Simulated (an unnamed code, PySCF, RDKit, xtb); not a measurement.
# Solving GeN2H3, step by step, part 2 of 2

Given the formula GeN2H3 (odd number of electrons) and nothing else, which arrangement of the atoms is the most stable in the gas at 298.15 K, and what are its properties?

xtb, the unnamed code and PySCF; isolated molecules. The steps go on from the part before.

## (12) The ranking

Energies in kcal/mol from c181; G adds the thermal terms to the CCSD(T)/def2-SVP + MP2/def2-TZVPP - MP2/def2-SVP energy. The columns left of the relaxed level are at the tight-binding geometries.

| label | SMILES | spin | GFN2-xTB | HF/STO-3G | r2SCAN-D4/def2-SVP | r2SCAN-D4/def2-SVP, relaxed | HF/def2-SVP | MP2/def2-SVP | CCSD(T)/def2-SVP + MP2/def2-TZVPP - MP2/def2-SVP | G | share at equilibrium | T1 |
| --- | --- | --- | --- | --- | --- | --- | --- | --- | --- | --- | --- | --- |
| c181 | [NH]=[Ge][NH2] | doublet | 0.0 | 0.0 | 0.0 | 0.0 | 0.0 | 0.0 | 0.0 | 0.0 | 100.0 % | 0.045 |
| c455 | [NH][NH][GeH] ‡ | doublet | 19.0 | 27.2 | 23.0 | 22.6 | 23.0 | 21.3 | 28.6 | 29.7 | < 0.1 % | 0.030 |
| c082 | [NH][NH][GeH] ‡ | doublet | 22.2 | 24.9 | 23.2 | 23.3 | 24.2 | 22.1 | 29.6 | 30.7 | < 0.1 % | 0.030 |

‡ marks the bonded skeleton alone, with all bonds drawn single: no Lewis structure was assigned that passes a check against the bond lengths.

Lowest found: c181, `[NH]=[Ge][NH2]`, a doublet of point group C1. Bond lengths: Ge1–N2 1.815 Å, Ge1–N3 1.747 Å, N2–H4 1.013 Å, N3–H5 1.021 Å, N2–H6 1.016 Å. Angles: N2–Ge1–N3 107.0°, Ge1–N2–H4 121.8°, Ge1–N2–H6 122.4°, Ge1–N3–H5 125.9°, H4–N2–H6 113.5°.

```xyz
6

Ge   -0.2332   -1.5788   -0.1050
N     1.0733   -0.4805    0.5118
N    -1.3489   -0.5869   -1.0129
H     1.8144   -0.8187    1.1147
H    -2.2589   -0.8827   -1.3702
H     0.9778    0.5312    0.5161
```

## (13) Density, orbitals and dipole (PBE0/def2-TZVPD)

The input, input.yaml:

```yaml
crystal:
  periodic: [false, false, false]
  atoms:
    - {symbol: Ge, position_ang: [-0.233158, -1.578779, -0.104976]}
    - {symbol: N, position_ang: [1.073335, -0.480510, 0.511785]}
    - {symbol: N, position_ang: [-1.348920, -0.586860, -1.012875]}
    - {symbol: H, position_ang: [1.814428, -0.818714, 1.114664]}
    - {symbol: H, position_ang: [-2.258937, -0.882702, -1.370192]}
    - {symbol: H, position_ang: [0.977791, 0.531185, 0.516144]}
basis:
  gaussian:
    orbitals: def2-TZVPD
magnetization:
  spin_polarized: true
  initial_magnetization: 1
hamiltonian:
  xc: {name: PBE0}
output: {forces: true, orbitals: {seedname: orbitals}}
```

On the command line:

```
$ dft run input.yaml --threads 1 --pin off --max-ram 2610MiB --events-out events.jsonl --progress --plain --runs-dir runs
```

What it wrote, shortened:

```text
Warning: RAYON_NUM_THREADS=1 ignored (pool sized by the plan → 1); use --threads N
Functional definition: PBE0
  name "PBE0"
[...]
937 factors; their error is unknown
[...]
mean field -59536.47545986 eV, -2187.9251178772 hartree, gradient 3.5e-5 eV, S^2 0.764151; 2 other end points of the search recorded, 0 dependent functions left out
[...]
reference -59536.47549092 eV, -2187.9251190187 hartree; 25, 24 occupied and 130, 131 virtual orbitals, 937 factors
Total energy: -59536.47549092 eV, -2187.9251190187 hartree
Atom 0 at    -0.233158    -1.578779    -0.104976 Å, force     0.016429     0.084702    -0.005265 eV/Å
Atom 1 at     1.073335    -0.480510     0.511785 Å, force     0.198775     0.187851     0.201480 eV/Å
Atom 2 at    -1.348920    -0.586860    -1.012875 Å, force    -0.281071    -0.077626    -0.119977 eV/Å
Atom 3 at     1.814428    -0.818714     1.114664 Å, force    -0.268889     0.113673    -0.208896 eV/Å
Atom 4 at    -2.258937    -0.882702    -1.370192 Å, force     0.304447     0.055640     0.137961 eV/Å
Atom 5 at     0.977791     0.531185     0.516144 Å, force     0.030309    -0.364240    -0.005302 eV/Å
Dipole moment:     0.166441    -0.086019     0.282343 e Å
```

Wall time 27 s (1 thread of Intel Xeon at 2.50GHz (Skylake/Cascade Lake), shared host).

## (14) Frequencies after a tight-binding relaxation (GFN2-xTB)

The input, start.xyz:

```xyz
6
c181
Ge    -0.233158    -1.578779    -0.104976
N      1.073335    -0.480510     0.511785
N     -1.348920    -0.586860    -1.012875
H      1.814428    -0.818714     1.114664
H     -2.258937    -0.882702    -1.370192
H      0.977791     0.531185     0.516144
```

On the command line:

```
$ xtb start.xyz --gfn 2 --ohess tight --uhf 1
```

What it wrote, shortened:

```text
* xtb version 6.7.1
[...]
          :  # basis functions                  21          :
[...]
          :  # electrons                        17          :
[...]
          :  Hamiltonian                  GFN2-xTB          :
[...]
          :  net charge                          0          :
          :  unpaired electrons                  1          :
[...]
   *** convergence criteria satisfied after 16 iterations ***
[...]
   *** GEOMETRY OPTIMIZATION CONVERGED AFTER 11 ITERATIONS ***
[...]
   *** convergence criteria satisfied after 3 iterations ***
[...]
         ::                     SUMMARY                     ::
         :::::::::::::::::::::::::::::::::::::::::::::::::::::
         :: total energy              -9.254609247826 Eh    ::
         :: gradient norm              0.000313342646 Eh/a0 ::
         :: HOMO-LUMO gap              3.862941009411 eV    ::
         ::.................................................::
         :: SCC energy                -9.333167440491 Eh    ::
         :: -> isotropic ES            0.014379225752 Eh    ::
         :: -> anisotropic ES          0.003168180756 Eh    ::
         :: -> anisotropic XC          0.005958182589 Eh    ::
         :: -> dispersion             -0.002451939662 Eh    ::
         :: repulsion energy           0.078558192665 Eh    ::
         :: add. restraining           0.000000000000 Eh    ::
         :: total charge              -0.000000000000 e     ::
         :::::::::::::::::::::::::::::::::::::::::::::::::::::
[...]
         9        1.0000           -0.3452743              -9.3954 (HOMO)
        10                         -0.2033139              -5.5325 (LUMO)
[...]
     #   Z          covCN         q      C6AA      α(0)
     1  32 Ge       1.667     0.259   250.824    33.123
     2   7 N        2.550    -0.371    29.614     8.082
     3   7 N        1.696    -0.380    30.623     8.180
     4   1 H        0.860     0.158     1.345     1.817
     5   1 H        0.861     0.159     1.341     1.814
     6   1 H        0.861     0.175     1.242     1.746
[...]
          | TOTAL ENERGY               -9.254609247825 Eh   |
          | TOTAL ENTHALPY             -9.212654840094 Eh   |
          | TOTAL FREE ENERGY          -9.246132142650 Eh   |
          | GRADIENT NORM               0.000313358211 Eh/α |
[...]
```

## (15) Electronic excitations (TD-CAM-B3LYP/def2-SVPD)

Changes to start.xyz since step 14:

```diff
@@ -1,3 +1,3 @@
 6
-c181
+GeH3N2
 Ge    -0.233158    -1.578779    -0.104976
```

The input, input.py:

```python
# [NH]=[Ge][NH2]
from pyscf import gto, dft, tdscf

system = gto.M(
    atom='start.xyz',
    verbose=3,
    spin=1,
    basis='def2-svpd',
    max_memory=1860,
)

ks = dft.UKS(system)
ks.xc = 'cam-b3lyp'
ks = ks.density_fit(auxbasis='def2-universal-jkfit')
ks.max_cycle = 100
ks.grids.level = 2
ks.kernel()
if not ks.converged:
    ks = ks.newton().run(ks.mo_coeff, ks.mo_occ)

etot = ks.e_tot
print('E(%s) = %.9f' % ('CAM-B3LYP', etot))

td = tdscf.TDA(ks)
td.nstates = 5
td.kernel()
td.analyze()
roots = td.e * 27.211386
osc = td.oscillator_strength()
print('state   eV      nm      f')
for i, (w, f) in enumerate(zip(roots, osc), 1):
    print('%3d %9.4f %8.1f %9.5f' % (i, w, 1239.842 / w, f))
```

On the command line:

```
$ OMP_NUM_THREADS=1 python input.py
```

What it wrote:

```text
WARN: HOMO -0.218384075923252 >= LUMO -0.218384075923252

converged SCF energy = -2188.00184141539  <S^2> = 0.76538543  2S+1 = 2.0153267
E(CAM-B3LYP) = -2188.001841415
Excitation energies (eV)
[0.917199   2.93951297 3.68877547 4.04376346 4.22723895]

** Excitation energies and oscillator strengths **
state   eV      nm      f
  1    0.9172   1351.8   0.00084
  2    2.9395    421.8   0.06080
  3    3.6888    336.1   0.00525
  4    4.0438    306.6   0.01458
  5    4.2272    293.3   0.00292
```

The roots found:

| excited state | energy (eV) | strength |
| --- | --- | --- |
| 1 | 0.917 | 0.0008 |
| 2 | 2.940 | 0.0608 |
| 3 | 3.689 | 0.0053 |
| 4 | 4.044 | 0.0146 |
| 5 | 4.227 | 0.0029 |

## (16) The cation at the same geometry (PBE0/def2-TZVPD)

The input, input.yaml:

```yaml
crystal:
  periodic: [false, false, false]
  atoms:
    - symbol: Ge
      position_ang: [-0.233158, -1.578779, -0.104976]
    - symbol: "N"
      position_ang: [1.073335, -0.480510, 0.511785]
    - symbol: N
      position_ang: [-1.348920, -0.586860, -1.012875]
    - symbol: H
      position_ang: [1.814428, -0.818714, 1.114664]
    - symbol: H
      position_ang: [-2.258937, -0.882702, -1.370192]
    - symbol: H
      position_ang: [0.977791, 0.531185, 0.516144]
basis:
  gaussian: {orbitals: def2-TZVPD}
hamiltonian: {xc: {name: PBE0}}
total_charge: 1
```

On the command line:

```
$ dft run input.yaml --threads 1 --pin off --max-ram 2610MiB --events-out events.jsonl --progress --plain --runs-dir runs
```

What it wrote:

```text
Warning: RAYON_NUM_THREADS=1 ignored (pool sized by the plan → 1); use --threads N
Functional definition: PBE0
  name "PBE0"
  parameter a = 0.25
  parameter kappa = 0.804
  parameter beta = 0.06672455060314922
  exchange = (1 - a)*pbe_x(kappa = kappa, mu = beta*pi^2/3) + a*exact_x
  correlation = pbe_c(beta = beta)
937 factors; their error is unknown
mean field evaluation 1: about -59494.6175 eV, gradient 1.2e2 eV
mean field evaluation 2: about -59373.1766 eV, gradient 2.1e2 eV
mean field evaluation 4: about -59510.6584 eV, gradient 8.0e1 eV
mean field evaluation 8: about -59527.0851 eV, gradient 1.2e0 eV
mean field evaluation 16: about -59527.3219 eV, gradient 4.1e-3 eV
mean field -59527.32191603 eV, -2187.5887313460 hartree, gradient 1.2e-5 eV, S^2 0.000000; 0 other end points of the search recorded, 0 dependent functions left out
reference -59527.32194134 eV, -2187.5887322764 hartree; 24, 24 occupied and 131, 131 virtual orbitals, 937 factors
Total energy: -59527.32194134 eV, -2187.5887322764 hartree
```

Wall time 7.5 s (1 thread of Intel Xeon at 2.50GHz (Skylake/Cascade Lake), shared host).

Difference from the parent: 9.15 eV. Only this spin of the product was run; a higher spin can lie lower.

## (17) The anion at the same geometry (PBE0/def2-TZVPD)

The input, input.yaml:

```yaml
basis:
  gaussian: {orbitals: def2-TZVPD}
crystal:
  periodic: [false, false, false]
  atoms:
    - {symbol: Ge, position_ang: [-0.233158, -1.578779, -0.104976]}
    - {symbol: "N", position_ang: [1.073335, -0.480510, 0.511785]}
    - {symbol: "N", position_ang: [-1.348920, -0.586860, -1.012875]}
    - {symbol: H, position_ang: [1.814428, -0.818714, 1.114664]}
    - {symbol: H, position_ang: [-2.258937, -0.882702, -1.370192]}
    - {symbol: H, position_ang: [0.977791, 0.531185, 0.516144]}
total_charge: -1
hamiltonian: {xc: {name: PBE0}}
scf: {lower_state_search: off}
```

On the command line:

```
$ dft run input.yaml --threads 1 --pin off --max-ram 2610MiB --events-out events.jsonl --progress --plain --runs-dir runs
```

What it wrote, shortened:

```text
Warning: RAYON_NUM_THREADS=1 ignored (pool sized by the plan → 1); use --threads N
Functional definition: PBE0
  name "PBE0"
[...]
937 factors; their error is unknown
[...]
mean field -59538.05916161 eV, -2187.9833178431 hartree, gradient 5.5e-7 eV, S^2 0.000000; 0 other end points of the search recorded, 0 dependent functions left out
reference -59538.05919324 eV, -2187.9833190057 hartree; 25, 25 occupied and 130, 130 virtual orbitals, 937 factors
Total energy: -59538.05919324 eV, -2187.9833190057 hartree
Checks for a lower state left out: stability, starts, cluster_reference, orbital_swaps, neighbouring_geometries, increment
```

Wall time 4.5 s (1 thread of Intel Xeon at 2.50GHz (Skylake/Cascade Lake), shared host).

Parent less the species with the added electron: 1.58 eV.

## (18) The quartet at the same geometry (PBE0/def2-TZVPD)

The input, input.yaml:

```yaml
crystal:
  periodic: [false, false, false]
  atoms:
    - symbol: Ge
      position_ang: [-0.233158, -1.578779, -0.104976]
    - symbol: N
      position_ang: [1.073335, -0.480510, 0.511785]
    - symbol: "N"
      position_ang: [-1.348920, -0.586860, -1.012875]
    - symbol: H
      position_ang: [1.814428, -0.818714, 1.114664]
    - symbol: H
      position_ang: [-2.258937, -0.882702, -1.370192]
    - symbol: H
      position_ang: [0.977791, 0.531185, 0.516144]
basis:
  gaussian:
    orbitals: def2-TZVPD
total_charge: 0
magnetization:
  spin_polarized: true
  initial_magnetization: 3
hamiltonian:
  xc: pbe0
```

On the command line:

```
$ dft run input.yaml --threads 1 --pin off --max-ram 2610MiB --events-out events.jsonl --progress --plain --runs-dir runs
```

What it wrote:

```text
Warning: RAYON_NUM_THREADS=1 ignored (pool sized by the plan → 1); use --threads N
Functional definition: PBE0
  name "PBE0"
  parameter a = 0.25
  parameter kappa = 0.804
  parameter beta = 0.06672455060314922
  exchange = (1 - a)*pbe_x(kappa = kappa, mu = beta*pi^2/3) + a*exact_x
  correlation = pbe_c(beta = beta)
937 factors; their error is unknown
mean field evaluation 1: about -59524.7718 eV, gradient 4.7e1 eV
mean field evaluation 2: about -59507.1368 eV, gradient 7.4e1 eV
mean field evaluation 4: about -59532.7218 eV, gradient 7.7e0 eV
mean field evaluation 8: about -59533.0058 eV, gradient 2.0e-1 eV
mean field evaluation 16: about -59533.2423 eV, gradient 3.8e-3 eV
mean field -59533.24233793 eV, -2187.8063028379 hartree, gradient 2.2e-5 eV, S^2 3.761261; 2 other end points of the search recorded, 0 dependent functions left out
reference -59533.24236927 eV, -2187.8063039895 hartree; 26, 23 occupied and 129, 132 virtual orbitals, 937 factors
Total energy: -59533.24236927 eV, -2187.8063039895 hartree
```

It took 19 s on 1 thread of Intel Xeon at 2.50GHz (Skylake/Cascade Lake), shared host.

It lies 3.23 eV above the doublet.

## (19) Stability of the SCF solution (PBE0/def2-SVP)

The input, run.py:

```python
# [NH]=[Ge][NH2]
from pyscf import gto, dft

mol = gto.Mole()
mol.atom = '''
Ge    -0.233158    -1.578779    -0.104976
N      1.073335    -0.480510     0.511785
N     -1.348920    -0.586860    -1.012875
H      1.814428    -0.818714     1.114664
H     -2.258937    -0.882702    -1.370192
H      0.977791     0.531185     0.516144
'''
mol.basis = 'def2-svp'
mol.spin = 1
mol.verbose = 3
mol.charge = 0
mol.max_memory = 1860
mol.build()

mf = dft.UKS(mol)
mf.xc = 'pbe0'
mf = mf.density_fit(auxbasis='def2-universal-jkfit')
mf.grids.level = 3
mf.max_cycle = 100
mf.kernel()
if not mf.converged:
    mf = mf.newton().run(mf.mo_coeff, mf.mo_occ)

energy = mf.e_tot
print('Final energy', energy)
mo_i, mo_e, stable_i, stable_e = mf.stability(internal=True, external=True, return_status=True)
print('stable: internal', stable_i, 'external', stable_e)
```

On the command line:

```
$ OMP_NUM_THREADS=1 python run.py
```

What it wrote:

```text
WARN: HOMO -0.219857880214517 >= LUMO -0.219857880214517

converged SCF energy = -2187.52446188054  <S^2> = 0.76332454  2S+1 = 2.0132805
Final energy -2187.5244618805427
<class 'pyscf.df.df_jk.DFUKS'> wavefunction is stable in the internal stability analysis
<class 'pyscf.df.df_jk.DFUKS'> wavefunction is stable in the real -> complex stability analysis
<class 'pyscf.df.df_jk.DFUKS'> wavefunction has an UHF/UKS -> GHF/GKS instability
stable: internal True external False
```

The stability test raises a flag; for an open shell a flag towards a general spinor solution can be the free rotation of the spin.

## (20) Outcome

What follows sums up all 2 parts.

| quantity | value |
| --- | --- |
| lowest structure found | [NH]=[Ge][NH2], doublet, C1 |
| next finalist | [NH][NH][GeH] ‡, doublet, 29.7 kcal/mol higher in G |
| share at equilibrium, among the finalists | 100.0 % |
| funnel | 18 starts, 15 minima at GFN2-xTB, 8 screening runs, 3 relaxed, 3 ranked |
| harmonic wavenumbers, lowest and highest (r2SCAN-D4/def2-SVP) | 109 and 3704 cm⁻¹ |
| rotational constants, same geometry | 0.6504, 0.2366, 0.1737 cm⁻¹ |
| dipole moment (PBE0/def2-TZVPD) | 1.63 D |
| HOMO energy (highest over α and β) (PBE0/def2-TZVPD) | -6.86 eV |
| LUMO energy (lowest over α and β) (PBE0/def2-TZVPD) | -3.38 eV |
| lowest excitation (TD-CAM-B3LYP/def2-SVPD) | 0.92 eV (f = 0.001) |
| strongest of the states computed, same level | 2.94 eV (f = 0.061) |
| vertical ionisation energy (to the singlet cation) | 9.15 eV |
| vertical electron affinity | 1.58 eV |
| vertical quartet less doublet | +3.23 eV |

The search ends on `[NH]=[Ge][NH2]`. Among the finalists first place is clear (29.7 kcal/mol); structures outside the list aren't covered. GFN2-xTB, HF/STO-3G, r2SCAN-D4/def2-SVP, r2SCAN-D4/def2-SVP, relaxed, HF/def2-SVP and MP2/def2-SVP already put its bonding pattern lowest among the structures in one piece. A large T1 diagnostic among the finalists warns that one reference determinant may not suffice. It concerns: the winner. The stability test raises a flag; for an open shell a flag towards a general spinor solution can be the free rotation of the spin. The search is not exhaustive (a finite list of starts, one conformer a finalist), so a lower isomer can't be ruled out. Patterns outside the rules of the enumeration were met only by chance.

‡ marks the bonded skeleton alone, with all bonds drawn single: no Lewis structure was assigned that passes a check against the bond lengths.
